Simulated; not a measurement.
# Pt2Rh: the cost of one run

Method: reference: DFT PBEsol, plane waves, PAW, scalar-relativistic, no spin polarisation.

1 further run of the same task is left out (it didn't finish).

## (1) The system as given

Symmetry: P4_2/mnm, No. 136, tetragonal system. Conventional cell: a = 5.169 Å, b = 5.169 Å, c = 3.615 Å, α = 90.00°, β = 90.00°, γ = 90.00°. Rh (site symmetry mmm) is surrounded by 6 Pt at 2.25 to 2.29 Å. Pt (site symmetry m2m) has 3 Rh at 2.25 to 2.29 Å as nearest neighbours.

Coordinates:

```
Rh Pt
1.0
     5.16882    0.00000    0.00000
     0.00000    5.16882    0.00000
     0.00000    0.00000    3.61472
Rh Pt
2 4
Cartesian
  0.0000 0.0000 0.0000
  2.5844 2.5844 1.8074
  1.5904 1.5904 0.0000
  0.9940 4.1749 1.8074
  3.5784 3.5784 0.0000
  4.1749 0.9940 1.8074
```

## (2) The reference run

The input, input.yaml:

```yaml
crystal:
  lattice:
    - [5.16881852, 0.0, 0.0]
    - [0.0, 5.16881852, 0.0]
    - [0.0, 0.0, 3.61472004]
  atoms:
    - { symbol: Rh, position: [0.0, 0.0, 0.0] }
    - { symbol: Rh, position: [0.5, 0.5, 0.5] }
    - { symbol: Pt, position: [0.3077, 0.3077, 0.0] }
    - { symbol: Pt, position: [0.1923, 0.8077, 0.5] }
    - { symbol: Pt, position: [0.6923, 0.6923, 0.0] }
    - { symbol: Pt, position: [0.8077, 0.1923, 0.5] }
  symmetry: { tolerance: 0.0003 }
kpoints:
  mp_grid: { grid: [4, 4, 5], shift: [0, 0, 0] }
magnetization:
  spin_polarized: false
scf:
  occupations: { method: fermi_dirac }
hamiltonian:
  pseudopotentials: { kind: paw }
  xc: pbesol
basis:
  ecutwfc: 420
output:
  forces: true
  stress: true
  eigenvalues: true
  write_density: true
  write_potential: true
  elf: true
  volumetric_format: npy
relax:
  max_steps: 40
  cell: {}
```

Launch:

```console
$ dft run input.yaml --threads 1 --pin off --max-ram 2560MiB --backend cpu --events-out ev --progress --plain --runs-dir out
```

**Question.** How long does this run take on 1 thread of an x86-64 CPU, shared host, and how much memory does it need?

About 57 s, with a peak of 0.51 GiB.
